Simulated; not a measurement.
# Ba2Re: from a guess to a relaxed structure, part 2 of 3

The task: take a trial cell of Ba2Re to zero force and stress.

DFT PBE, scalar-relativistic, plane waves, PAW. Earlier steps stand in the parts before.

## 3. A loose first relaxation

input.yaml reads:

```yaml
crystal:
  lattice:
    - [6.37423268, 0.0, 0.0]
    - [-3.18711634, 5.52024743, 0.0]
    - [0.0, 0.0, 3.90340439]
  atoms:
    - { symbol: Ba, position: [0.66666667, 0.33333333, 0.66666667] }
    - { symbol: Ba, position: [0.33333333, 0.66666667, 0.33333333] }
    - { symbol: Re, position: [0.0, 0.0, 0.0] }
basis:
  ecutwfc: 420
kpoints:
  mp_grid: { grid: [3, 3, 4] }
hamiltonian:
  xc: pbe
scf:
  occupations: { method: gaussian, width: 0.1 }
  lower_state_search: "off"
output:
  forces: true
  stress: true
  eigenvalues: true
relax:
  adjacent_minimum: "off"
  f_tol: 0.04
  max_steps: 70
  cell: { stress_tol: 0.4 }
```

Launch:

```
> dft run input.yaml --threads 1 --pin off --max-ram 2048MiB --backend cpu --events-out ev --progress --plain --runs-dir out
```

What it wrote:

```text
Warning: RAYON_NUM_THREADS=1 ignored (pool sized by the plan → 1); use --threads N
Engine: dft, aarch64-unknown-linux-gnu
Pseudopotentials: kind: paw
Pseudopotential: Ba, paw, valence charge 10, recommended cutoff 420 eV (normal), Ba.paw
Pseudopotential: Re, paw, valence charge 15, recommended cutoff 420 eV (normal), Re.paw
Functional definition: PBE
  parameter kappa = 0.804
  parameter beta = 0.06672455060314922
  exchange = pbe_x(kappa = kappa, mu = beta*pi^2/3)
  correlation = pbe_c(beta = beta)
Crystal: 3 atoms, lattice volume = 137.350 Å³
Basis set: ecut = 420 eV, 2737 PW (Γ), exchange–correlation on 90×90×54 points (8 copies of the dense FFT grid, shifted against one another)
Bands: 22, of which v1, the nominal top of the filled ones, is band 18 counted from 1 (17 counted from 0)
Symmetry: 12 space group operations
Space group: P-3m1 (ITA 164), of the structure as read, at distance tolerance 5.2e-5 Å
k-points: 10 of 36
Non-local potential: Ba, projectors of the file, l = 0: 3, l = 1: 2, l = 2: 2, l = 3: 2
Non-local potential: Re, projectors of the file, l = 0: 3, l = 1: 2, l = 2: 2, l = 3: 1
PAW form: soft (Blöchl's): semilocal exchange-correlation on the pseudo side does not see the compensation charge
PAW one-centre angular grid: Ba, 194 points (default); XC on 64 Gauss nodes
PAW one-centre angular grid: Re, 590 points (default); XC on 64 Gauss nodes
Initial density: superposition of atomic densities (neutral atoms: chi_scale 0, normalization atom), corrected by the library's trained network
Initial wavefunctions: pseudopotential atomic-orbital guess
Functional: x = pbe(κ = 0.804, μ = 0.2195149727645171), c = pbe(β = 0.06672455060314922)
SCF iter   1: F=—  HF=-22761.822507 eV  |F-HF|=—  |Δ(HF+E_count)|=         —  Δρ=8.79e-3  dr2=3.89e-2  ethr=1.77e-3  ⟨swp⟩=7.1  Hψ=1152  notcnv=0
preconditioner: auto → Kerker (q_TF=auto, 2.172 Å⁻¹)  [metal: Δε(μ)=0.123 eV  Ē_g=8.528 eV  σ=0.100 eV  W_gap=0.46  n_scr=26 (ndim 8)  ℏωp=15.2 eV  f_vac=0.000  D(μ)=2.90/eV (n_scr^D=8)]
SCF iter   2: F=—  HF=-22761.823035 eV  |F-HF|=—  |Δ(HF+E_count)|=   5.29e-4  Δρ=4.62e-3  dr2=1.27e-2  ethr=1.11e-4  ⟨swp⟩=2.0  Hψ=357  notcnv=0
SCF iter   3: F=—  HF=-22761.823592 eV  |F-HF|=—  |Δ(HF+E_count)|=   5.57e-4  Δρ=5.18e-4  dr2=6.20e-4  ethr=3.64e-5  ⟨swp⟩=1.4  Hψ=255  notcnv=0
SCF iter   4: F=—  HF=-22761.823666 eV  |F-HF|=—  |Δ(HF+E_count)|=   7.32e-5  Δρ=1.99e-4  dr2=7.51e-5  ethr=1.77e-6  ⟨swp⟩=2.3  Hψ=372  notcnv=0
SCF iter   5: F=—  HF=-22761.823708 eV  |F-HF|=—  |Δ(HF+E_count)|=   4.22e-5  Δρ=6.88e-5  dr2=1.06e-5  ethr=2.15e-7  ⟨swp⟩=2.1  Hψ=305  notcnv=0
SCF iter   6: F=—  HF=-22761.823709 eV  |F-HF|=—  |Δ(HF+E_count)|=   9.59e-7  Δρ=1.49e-5  dr2=7.99e-7  ethr=3.03e-8  ⟨swp⟩=2.1  Hψ=360  notcnv=0
SCF iter   7: F=-22761.823709 eV  HF=-22761.823709 eV  |F-HF|=1.34e-8  |Δ(HF+E_count)|=   1.38e-8  Δρ=4.48e-6  dr2=3.01e-8  ethr=2.86e-10  ⟨swp⟩=7.4  Hψ=1213  notcnv=0
SCF 1 converged in 7 iterations: F = -22761.823709 eV  dr2 = 3.01e-8
relax step   1: F+E_penalty+E_count = -22761.82370863 eV  Δ(F+E_penalty+E_count) = +0.000e0 eV  max|allowed force component| = 2.524e-1 eV/Å  Δτ_max = 0.0000 Å  P = -6.609 GPa  Ω = 137.350 Å³  (7 SCF iters, dr2 threshold 1.00e-7 eV, accepted)
Crystal: 3 atoms, lattice volume = 120.027 Å³
Basis set: ecut = 420 eV, 2359 PW (Γ), exchange–correlation on 90×90×54 points (8 copies of the dense FFT grid, shifted against one another)
Initial density: handed on by an earlier stage of this run
Initial wavefunctions: those handed on with the density
SCF iter   1: F=—  HF=-22762.682537 eV  |F-HF|=—  |Δ(HF+E_count)|=         —  Δρ=2.16e-2  dr2=1.95e0  ethr=3.10e-3  ⟨swp⟩=6.7  Hψ=1163  notcnv=0
preconditioner: auto → Kerker (q_TF=auto, 2.222 Å⁻¹)  [metal: Δε(μ)=0.062 eV  Ē_g=8.579 eV  σ=0.100 eV  W_gap=0.31  n_scr=26 (ndim 8)  ℏωp=16.3 eV  f_vac=0.000  D(μ)=6.94/eV (n_scr^D=68)]
SCF iter   2: F=—  HF=-22762.581118 eV  |F-HF|=—  |Δ(HF+E_count)|=   1.01e-1  Δρ=8.46e-3  dr2=2.73e-1  ethr=3.10e-3  ⟨swp⟩=1.0  Hψ=300  notcnv=0
preconditioner: auto → Resta (q_TF=auto, 2.222 Å⁻¹)  ε∞=4.6  [insulator: Δε(μ)=0.195 eV  Ē_g=8.554 eV  σ=0.100 eV  W_gap=0.82  n_scr=26 (ndim 8)  ℏωp=16.3 eV  f_vac=0.000  D(μ)=3.28/eV (n_scr^D=26)  ε∞_Penn≈4.6]
SCF iter   3: F=—  HF=-22762.563804 eV  |F-HF|=—  |Δ(HF+E_count)|=   1.73e-2  Δρ=1.36e-3  dr2=5.35e-3  ethr=7.80e-4  ⟨swp⟩=1.9  Hψ=274  notcnv=0
SCF iter   4: F=—  HF=-22762.564318 eV  |F-HF|=—  |Δ(HF+E_count)|=   5.15e-4  Δρ=3.37e-4  dr2=2.38e-4  ethr=1.53e-5  ⟨swp⟩=2.0  Hψ=351  notcnv=0
SCF iter   5: F=—  HF=-22762.564348 eV  |F-HF|=—  |Δ(HF+E_count)|=   2.93e-5  Δρ=7.05e-5  dr2=1.25e-5  ethr=6.80e-7  ⟨swp⟩=2.0  Hψ=355  notcnv=0
SCF iter   6: F=—  HF=-22762.564349 eV  |F-HF|=—  |Δ(HF+E_count)|=   1.80e-6  Δρ=3.06e-5  dr2=2.43e-6  ethr=3.57e-8  ⟨swp⟩=2.0  Hψ=328  notcnv=0
SCF iter   7: F=-22762.564349 eV  HF=-22762.564349 eV  |F-HF|=1.87e-7  |Δ(HF+E_count)|=   1.13e-8  Δρ=7.43e-6  dr2=2.28e-7  ethr=8.57e-10  ⟨swp⟩=5.2  Hψ=1074  notcnv=0
SCF 2 converged in 7 iterations: F = -22762.564349 eV  dr2 = 2.28e-7
relax step   2: F+E_penalty+E_count = -22762.56434924 eV  Δ(F+E_penalty+E_count) = -7.406e-1 eV  max|allowed force component| = 2.300e-1 eV/Å  Δτ_max = 0.0624 Å  P = -6.133 GPa  Ω = 120.027 Å³  energy of the carried Pulay correction = +1.526e-3 eV  (7 SCF iters, dr2 threshold 3.00e-7 eV, accepted)
Crystal: 3 atoms, lattice volume = 104.104 Å³
Basis set: ecut = 420 eV, 2089 PW (Γ), exchange–correlation on 90×90×54 points (8 copies of the dense FFT grid, shifted against one another)
SCF iter   1: F=—  HF=-22763.253844 eV  |F-HF|=—  |Δ(HF+E_count)|=         —  Δρ=2.09e-2  dr2=1.46e0  ethr=3.10e-3  ⟨swp⟩=6.9  Hψ=1151  notcnv=0
preconditioner: auto → Kerker (q_TF=auto, 2.275 Å⁻¹)  [metal: Δε(μ)=0.067 eV  Ē_g=8.642 eV  σ=0.100 eV  W_gap=0.35  n_scr=26 (ndim 8)  ℏωp=17.5 eV  f_vac=0.000  D(μ)=6.10/eV (n_scr^D=56)]
SCF iter   2: F=—  HF=-22763.163851 eV  |F-HF|=—  |Δ(HF+E_count)|=   9.00e-2  Δρ=8.04e-3  dr2=2.00e-1  ethr=3.10e-3  ⟨swp⟩=1.0  Hψ=300  notcnv=0
SCF iter   3: F=—  HF=-22763.148383 eV  |F-HF|=—  |Δ(HF+E_count)|=   1.55e-2  Δρ=1.28e-3  dr2=2.87e-3  ethr=5.71e-4  ⟨swp⟩=1.9  Hψ=235  notcnv=0
SCF iter   4: F=—  HF=-22763.148792 eV  |F-HF|=—  |Δ(HF+E_count)|=   4.08e-4  Δρ=3.48e-4  dr2=2.19e-4  ethr=8.21e-6  ⟨swp⟩=2.3  Hψ=341  notcnv=0
SCF iter   5: F=—  HF=-22763.148791 eV  |F-HF|=—  |Δ(HF+E_count)|=   6.48e-7  Δρ=7.29e-5  dr2=1.08e-5  ethr=6.25e-7  ⟨swp⟩=2.0  Hψ=275  notcnv=0
SCF iter   6: F=—  HF=-22763.148791 eV  |F-HF|=—  |Δ(HF+E_count)|=   5.09e-7  Δρ=1.71e-5  dr2=4.58e-7  ethr=3.08e-8  ⟨swp⟩=2.1  Hψ=291  notcnv=0
SCF iter   7: F=-22763.148792 eV  HF=-22763.148792 eV  |F-HF|=7.23e-9  |Δ(HF+E_count)|=   2.92e-8  Δρ=4.44e-6  dr2=2.62e-8  ethr=8.57e-10  ⟨swp⟩=6.4  Hψ=1045  notcnv=0
SCF 3 converged in 7 iterations: F = -22763.148792 eV  dr2 = 2.62e-8
relax step   3: F+E_penalty+E_count = -22763.14879152 eV  Δ(F+E_penalty+E_count) = -5.844e-1 eV  max|allowed force component| = 2.113e-1 eV/Å  Δτ_max = 0.0585 Å  P = -4.695 GPa  Ω = 104.104 Å³  energy of the carried Pulay correction = +3.123e-3 eV  (7 SCF iters, dr2 threshold 3.00e-7 eV, accepted)
Crystal: 3 atoms, lattice volume = 89.813 Å³
Basis set: ecut = 420 eV, 1733 PW (Γ), exchange–correlation on 90×90×54 points (8 copies of the dense FFT grid, shifted against one another)
iter 1 solved again at ethr=2.06e-3 eV; its pass at ethr=3.10e-3 eV (dr2=7.23e-1 eV) is discarded
SCF iter   1: F=—  HF=-22763.582696 eV  |F-HF|=—  |Δ(HF+E_count)|=         —  Δρ=1.73e-2  dr2=7.33e-1  ethr=2.06e-3  ⟨swp⟩=1.0  Hψ=1441  notcnv=0
preconditioner: auto → Kerker (q_TF=auto, 2.332 Å⁻¹)  [metal: Δε(μ)=0.074 eV  Ē_g=8.858 eV  σ=0.100 eV  W_gap=0.36  n_scr=26 (ndim 8)  ℏωp=18.8 eV  f_vac=0.000  D(μ)=3.09/eV (n_scr^D=26)]
SCF iter   2: F=—  HF=-22763.517248 eV  |F-HF|=—  |Δ(HF+E_count)|=   6.54e-2  Δρ=7.14e-3  dr2=1.14e-1  ethr=2.06e-3  ⟨swp⟩=1.2  Hψ=223  notcnv=0
preconditioner: auto → Resta (q_TF=auto, 2.332 Å⁻¹)  ε∞=5.6  [insulator: Δε(μ)=0.192 eV  Ē_g=8.799 eV  σ=0.100 eV  W_gap=0.51  n_scr=26 (ndim 8)  ℏωp=18.8 eV  f_vac=0.000  D(μ)=3.13/eV (n_scr^D=26)  ε∞_Penn≈5.6]
SCF iter   3: F=—  HF=-22763.503983 eV  |F-HF|=—  |Δ(HF+E_count)|=   1.33e-2  Δρ=1.15e-3  dr2=1.66e-3  ethr=3.27e-4  ⟨swp⟩=2.0  Hψ=268  notcnv=0
SCF iter   4: F=—  HF=-22763.503733 eV  |F-HF|=—  |Δ(HF+E_count)|=   2.50e-4  Δρ=2.37e-4  dr2=7.28e-5  ethr=4.74e-6  ⟨swp⟩=2.2  Hψ=356  notcnv=0
SCF iter   5: F=—  HF=-22763.503721 eV  |F-HF|=—  |Δ(HF+E_count)|=   1.15e-5  Δρ=6.00e-5  dr2=4.77e-6  ethr=2.08e-7  ⟨swp⟩=2.1  Hψ=277  notcnv=0
SCF iter   6: F=-22763.503721 eV  HF=-22763.503721 eV  |F-HF|=2.48e-8  |Δ(HF+E_count)|=   7.97e-8  Δρ=1.01e-5  dr2=1.05e-7  ethr=8.57e-10  ⟨swp⟩=4.8  Hψ=1121  notcnv=0
SCF 4 converged in 6 iterations: F = -22763.503721 eV  dr2 = 1.05e-7
relax step   4: F+E_penalty+E_count = -22763.50372111 eV  Δ(F+E_penalty+E_count) = -3.549e-1 eV  max|allowed force component| = 1.604e-1 eV/Å  Δτ_max = 0.0877 Å  P = -1.791 GPa  Ω = 89.813 Å³  energy of the carried Pulay correction = +4.748e-3 eV  (6 SCF iters, dr2 threshold 3.00e-7 eV, accepted)
Crystal: 3 atoms, lattice volume = 82.498 Å³
Basis set: ecut = 420 eV, 1613 PW (Γ), exchange–correlation on 90×90×54 points (8 copies of the dense FFT grid, shifted against one another)
iter 1 solved again at ethr=2.59e-4 eV; its pass at ethr=3.10e-3 eV (dr2=9.05e-2 eV) is discarded
SCF iter   1: F=—  HF=-22763.480675 eV  |F-HF|=—  |Δ(HF+E_count)|=         —  Δρ=9.65e-3  dr2=9.96e-2  ethr=2.59e-4  ⟨swp⟩=1.0  Hψ=1331  notcnv=0
preconditioner: auto → Kerker (q_TF=auto, 2.365 Å⁻¹)  [metal: Δε(μ)=0.032 eV  Ē_g=9.062 eV  σ=0.100 eV  W_gap=0.18  n_scr=20 (ndim 8)  ℏωp=19.6 eV  f_vac=0.000  D(μ)=3.32/eV (n_scr^D=26)]
SCF iter   2: F=—  HF=-22763.468556 eV  |F-HF|=—  |Δ(HF+E_count)|=   1.21e-2  Δρ=5.22e-3  dr2=2.77e-2  ethr=2.59e-4  ⟨swp⟩=1.0  Hψ=220  notcnv=0
SCF iter   3: F=—  HF=-22763.462593 eV  |F-HF|=—  |Δ(HF+E_count)|=   5.96e-3  Δρ=9.37e-4  dr2=1.22e-3  ethr=7.90e-5  ⟨swp⟩=2.9  Hψ=348  notcnv=0
SCF iter   4: F=—  HF=-22763.462377 eV  |F-HF|=—  |Δ(HF+E_count)|=   2.16e-4  Δρ=2.40e-4  dr2=6.95e-5  ethr=3.49e-6  ⟨swp⟩=2.3  Hψ=320  notcnv=0
SCF iter   5: F=—  HF=-22763.462382 eV  |F-HF|=—  |Δ(HF+E_count)|=   5.56e-6  Δρ=6.25e-5  dr2=4.11e-6  ethr=1.99e-7  ⟨swp⟩=2.2  Hψ=353  notcnv=0
SCF iter   6: F=-22763.462383 eV  HF=-22763.462383 eV  |F-HF|=3.62e-8  |Δ(HF+E_count)|=   4.44e-7  Δρ=1.36e-5  dr2=1.84e-7  ethr=8.57e-10  ⟨swp⟩=3.7  Hψ=1069  notcnv=0
SCF 5 converged in 6 iterations: F = -22763.462383 eV  dr2 = 1.84e-7
relax step   5: F+E_penalty+E_count = -22763.46238290 eV  Δ(F+E_penalty+E_count) = +4.134e-2 eV  max|allowed force component| = 4.524e-1 eV/Å  Δτ_max = 0.1779 Å  P = +2.121 GPa  Ω = 82.498 Å³  energy of the carried Pulay correction = +5.660e-3 eV  (6 SCF iters, dr2 threshold 3.00e-7 eV, rejected (line search))
Crystal: 3 atoms, lattice volume = 85.204 Å³
Basis set: ecut = 420 eV, 1685 PW (Γ), exchange–correlation on 90×90×54 points (8 copies of the dense FFT grid, shifted against one another)
iter 1 solved again at ethr=5.06e-5 eV; its pass at ethr=3.10e-3 eV (dr2=1.77e-2 eV) is discarded
SCF iter   1: F=—  HF=-22763.541139 eV  |F-HF|=—  |Δ(HF+E_count)|=         —  Δρ=5.04e-3  dr2=1.81e-2  ethr=5.06e-5  ⟨swp⟩=1.2  Hψ=1397  notcnv=0
preconditioner: auto → Kerker (q_TF=auto, 2.352 Å⁻¹)  [metal: Δε(μ)=0.092 eV  Ē_g=8.979 eV  σ=0.100 eV  W_gap=0.43  n_scr=26 (ndim 8)  ℏωp=19.3 eV  f_vac=0.000  D(μ)=2.82/eV (n_scr^D=26)]
SCF iter   2: F=—  HF=-22763.538943 eV  |F-HF|=—  |Δ(HF+E_count)|=   2.20e-3  Δρ=3.07e-3  dr2=8.19e-3  ethr=5.06e-5  ⟨swp⟩=1.0  Hψ=220  notcnv=0
SCF iter   3: F=—  HF=-22763.537098 eV  |F-HF|=—  |Δ(HF+E_count)|=   1.85e-3  Δρ=4.58e-4  dr2=2.39e-4  ethr=2.34e-5  ⟨swp⟩=2.8  Hψ=373  notcnv=0
SCF iter   4: F=—  HF=-22763.537104 eV  |F-HF|=—  |Δ(HF+E_count)|=   6.00e-6  Δρ=1.08e-4  dr2=1.12e-5  ethr=6.83e-7  ⟨swp⟩=2.3  Hψ=317  notcnv=0
SCF iter   5: F=—  HF=-22763.537100 eV  |F-HF|=—  |Δ(HF+E_count)|=   3.53e-6  Δρ=2.68e-5  dr2=6.96e-7  ethr=3.20e-8  ⟨swp⟩=2.0  Hψ=328  notcnv=0
SCF iter   6: F=—  HF=-22763.537103 eV  |F-HF|=—  |Δ(HF+E_count)|=   2.74e-6  Δρ=5.41e-6  dr2=3.26e-8  ethr=1.99e-9  ⟨swp⟩=2.0  Hψ=329  notcnv=0
SCF iter   7: F=-22763.537103 eV  HF=-22763.537103 eV  |F-HF|=2.91e-11  |Δ(HF+E_count)|=  9.64e-10  Δρ=1.27e-6  dr2=1.60e-9  ethr=5.49e-12  ⟨swp⟩=3.1  Hψ=897  notcnv=0
SCF 6 converged in 7 iterations: F = -22763.537103 eV  dr2 = 1.60e-9
relax step   6: F+E_penalty+E_count = -22763.53710311 eV  Δ(F+E_penalty+E_count) = -3.338e-2 eV  max|allowed force component| = 1.791e-2 eV/Å  Δτ_max = 0.0523 Å  P = +0.084 GPa  Ω = 85.204 Å³  energy of the carried Pulay correction = +5.316e-3 eV  (7 SCF iters, accepted)
Basis set: ecut = 420 eV, 1685 PW (Γ), exchange–correlation on 72×72×48 points (8 copies of the dense FFT grid, shifted against one another)
Initial wavefunctions: pseudopotential atomic-orbital guess (no wavefunctions were taken with the density)
iter 1 solved again at ethr=1.53e-7 eV; its pass at ethr=3.10e-3 eV (dr2=5.35e-5 eV) is discarded
SCF iter   1: F=—  HF=-22763.534450 eV  |F-HF|=—  |Δ(HF+E_count)|=         —  Δρ=4.22e-4  dr2=1.78e-5  ethr=1.53e-7  ⟨swp⟩=4.0  Hψ=1785  notcnv=0
preconditioner: auto → Kerker (q_TF=auto, 2.352 Å⁻¹)  [metal: Δε(μ)=0.081 eV  Ē_g=8.967 eV  σ=0.100 eV  W_gap=0.38  n_scr=26 (ndim 8)  ℏωp=19.3 eV  f_vac=0.000  D(μ)=2.90/eV (n_scr^D=26)]
SCF iter   2: F=—  HF=-22763.534456 eV  |F-HF|=—  |Δ(HF+E_count)|=   6.74e-6  Δρ=2.15e-4  dr2=4.38e-6  ethr=5.08e-8  ⟨swp⟩=2.0  Hψ=231  notcnv=0
SCF iter   3: F=—  HF=-22763.534468 eV  |F-HF|=—  |Δ(HF+E_count)|=   1.19e-5  Δρ=1.04e-5  dr2=4.11e-8  ethr=1.25e-8  ⟨swp⟩=2.0  Hψ=396  notcnv=0
SCF iter   4: F=—  HF=-22763.534463 eV  |F-HF|=—  |Δ(HF+E_count)|=   5.35e-6  Δρ=1.33e-6  dr2=5.44e-10  ethr=1.18e-10  ⟨swp⟩=2.8  Hψ=405  notcnv=0
iter 5 did not close the SCF: its close was put off for the readings that it lacked (scf_convergence_deferred on its scf_iter line)
SCF iter   5: F=-22763.534463 eV  HF=-22763.534463 eV  |F-HF|=1.09e-11  |Δ(HF+E_count)|=  9.09e-11  Δρ=2.11e-7  dr2=3.33e-11  ethr=1.56e-12  ⟨swp⟩=2.9  Hψ=350  notcnv=0
SCF iter   6: F=-22763.534463 eV  HF=-22763.534463 eV  |F-HF|=7.28e-12  |Δ(HF+E_count)|=  1.09e-11  Δρ=3.71e-8  dr2=2.15e-12  ethr=1.00e-12  ⟨swp⟩=3.0  Hψ=664  notcnv=0
SCF 7 converged in 6 iterations: F = -22763.534463 eV  dr2 = 2.15e-12
relax step   7: F+E_penalty+E_count = -22763.53446297 eV  Δ(F+E_penalty+E_count) = +2.640e-3 eV  max|allowed force component| = 1.798e-2 eV/Å  Δτ_max = 0.0000 Å  P = +0.066 GPa  Ω = 85.204 Å³  stress off target by 2.99e-1 GPa  SCF on the basis re-selected at this cell (its energy is not comparable with the rows above)  (6 SCF iters)
basis re-selected at this cell: Δ(F+E_penalty+E_count) = +2.640e-3 eV, ΔP = -0.019 GPa vs the last step (what re-selecting the basis moved, of the pressure what is left beyond the Pulay correction that the steps carried, after the strain that the cell walked since its last selection, with what the two solves' SCF thresholds leave and, on support functions, any second-order correction that the steps lacked; it is no measure of the basis error at this ecutwfc). The dense FFT grid was sized anew with the basis: this SCF ran on 36×36×24 points, the steps before it on 45×45×27, so part of this shift can come from that change (see relax.cell in the input reference). This SCF's stress stands 2.99e-1 GPa from its target on what of the cell is left free (relax.cell.stress_tol is 4.00e-1 GPa) and its largest allowed force component is 1.80e-2 eV/Å (relax.f_tol is 4.00e-2 eV/Å): within both
SCF converged after 6 iterations
Free energy (F): -22763.534463 eV
Harris-Foulkes:  -22763.534463 eV  (|F-HF|=7.28e-12)
Internal energy: -22763.519972 eV  (E = F + TS)
E sigma→0 (E₀):  -22763.527218 eV
Entropy (-TS):   -0.014491 eV (-4.830 meV/atom)
Fermi energy:    13.163007 eV
--- Per-component energies (eV) ---
  E_band       = -220.697979
  E_kinetic    = 879.130308
  E_local      = -1783.580494  (includes V_loc(G=0)·N_el)
  E_nonlocal   = 171.686401
  E_hartree    = 651.598844
  E_xc         = -738.507580
  E_vxc        = -574.154734  (∫ρ·V_xc dr)
  E_paw        = -19113.019749  (= ΣΔE_a)
  E_vpaw       = -216.977080  (= ΣTr[D̂ρ^β])
  E_aug_tail   = -0.000082  (compensation charges beyond the density's cutoff)
  E_ewald      = -2830.827621
  E_smearing   = -0.014491  (= −TS)
  E_closure    = 0.000000  (closes the sum)
  Σ components = -22763.534463   (vs F -22763.534463, Δ=0.00e0)
--- Forces (eV/Å), atoms counted from 1 ---
  atom   1  Ba     0.00000000     0.00000000    -0.01797966
  atom   2  Ba     0.00000000    -0.00000000     0.01797966
  atom   3  Re     0.00000000    -0.00000000     0.00000000
  max |Σ_I F_I| component: 1.71e-30 eV/Å
--- Stress (GPa, compression-positive) ---
       -0.050706      -0.000000       0.000000
        0.000000      -0.050706       0.000000
       -0.000000       0.000000       0.298504
  P = ⅓ Tr σ = 0.0657 GPa (0.657 kbar)
--- Band table (eV; the first three rows and the last of 10) ---
  k-point 0: bands = ["-65.6834", "-27.6007", "-27.5614", "-27.5614", "-14.8557", "-14.2386", "-0.7281", "-0.7281", "0.7339", "0.8121", "0.8121", "1.5100", "9.1307", "12.2366", "12.5635", "13.1658", "13.1658", "13.5762", "13.5762", "13.8119", "13.8119", "15.2413"]
  k-point 1: bands = ["-65.6826", "-27.6291", "-27.5588", "-27.5588", "-14.6450", "-14.1882", "-0.3924", "-0.3924", "-0.3088", "0.2409", "0.7475", "0.7475", "10.3190", "11.8423", "11.8423", "12.8637", "13.1713", "13.1713", "13.6868", "13.6868", "15.0155", "16.4085"]
  k-point 2: bands = ["-65.6819", "-27.6576", "-27.5562", "-27.5562", "-14.3223", "-14.2370", "-1.0399", "-0.9145", "0.2456", "0.2456", "0.3871", "0.3871", "10.9935", "10.9935", "11.9424", "12.8249", "12.8249", "13.0793", "13.0793", "13.4893", "15.8365", "15.8998"]
  k-point 9: bands = ["-65.6819", "-27.6574", "-27.5567", "-27.5567", "-14.2724", "-14.2724", "-1.3231", "-1.3231", "0.1415", "0.3480", "0.7633", "0.7633", "11.6043", "11.6427", "11.6427", "12.6302", "12.6302", "13.3934", "14.1785", "14.1785", "15.0636", "15.1501"]
--- Relaxed structure (6 steps of the walk, 5 accepted, 1 SCFs on fresh bases) ---
  F+E_penalty+E_count = -22763.53446297 eV   max|allowed force component| = 1.798e-2 eV/Å   (the final SCF, on the basis selected at the relaxed cell)
  cell:  # Å, volume = 85.2042 Å³
    - [5.35104923252482, 6.3449342999173555e-34, 0.0]
    - [-2.67552461626241, 4.634144572267717, -6.593849146885994e-33]
    - [0.0, -4.6625554437795705e-33, 3.4359952005374446]
  atoms:
    - { symbol: Ba, position: [0.6666666666666666, 0.3333333333333333, 0.7335034865564037] }
    - { symbol: Ba, position: [0.3333333333333333, 0.6666666666666666, 0.26649651344359626] }
    - { symbol: Re, position: [-9.29029369914003e-37, -1.0078891729786423e-34, -3.2944368572595385e-83] }
```

It took 15 s on 1 thread of Arm Neoverse V1, shared host; peak memory 0.38 GiB.

Step by step:

```csv
step,energy from step 1 (eV/cell),largest force component (eV/Å),pressure (GPa),volume (Å³)
1,0.0000,0.2524,-6.61,137.35
2,-0.7406,0.2300,-6.13,120.03
3,-1.3251,0.2113,-4.69,104.10
4,-1.6800,0.1604,-1.79,89.81
5,-1.6387,0.4524,2.12,82.50
6,-1.7134,0.0179,0.08,85.20
7,-1.7108,0.0180,0.07,85.20
```

Step 1 is the start. Step 7 repeats the geometry before it on a plane-wave basis chosen anew for that cell, so its energy need not be comparable with the rows above. Step 5 was tried and not accepted.

|  | before | after | change |
| --- | --- | --- | --- |
| a (Å) | 6.374 | 5.351 | -16.1 % |
| b (Å) | 6.374 | 5.351 | -16.1 % |
| c (Å) | 3.903 | 3.436 | -12.0 % |
| volume (Å³/atom) | 45.78 | 28.40 | -38.0 % |
| shortest distance (Å) | 3.903 | 3.222 | -17.4 % |
| space group (0.01 Å) | P-3m1 | P-3m1 | same |

The run keeps the 12 symmetry operations of the start, so it could not have lowered the symmetry.

[end of part 2 of 3]
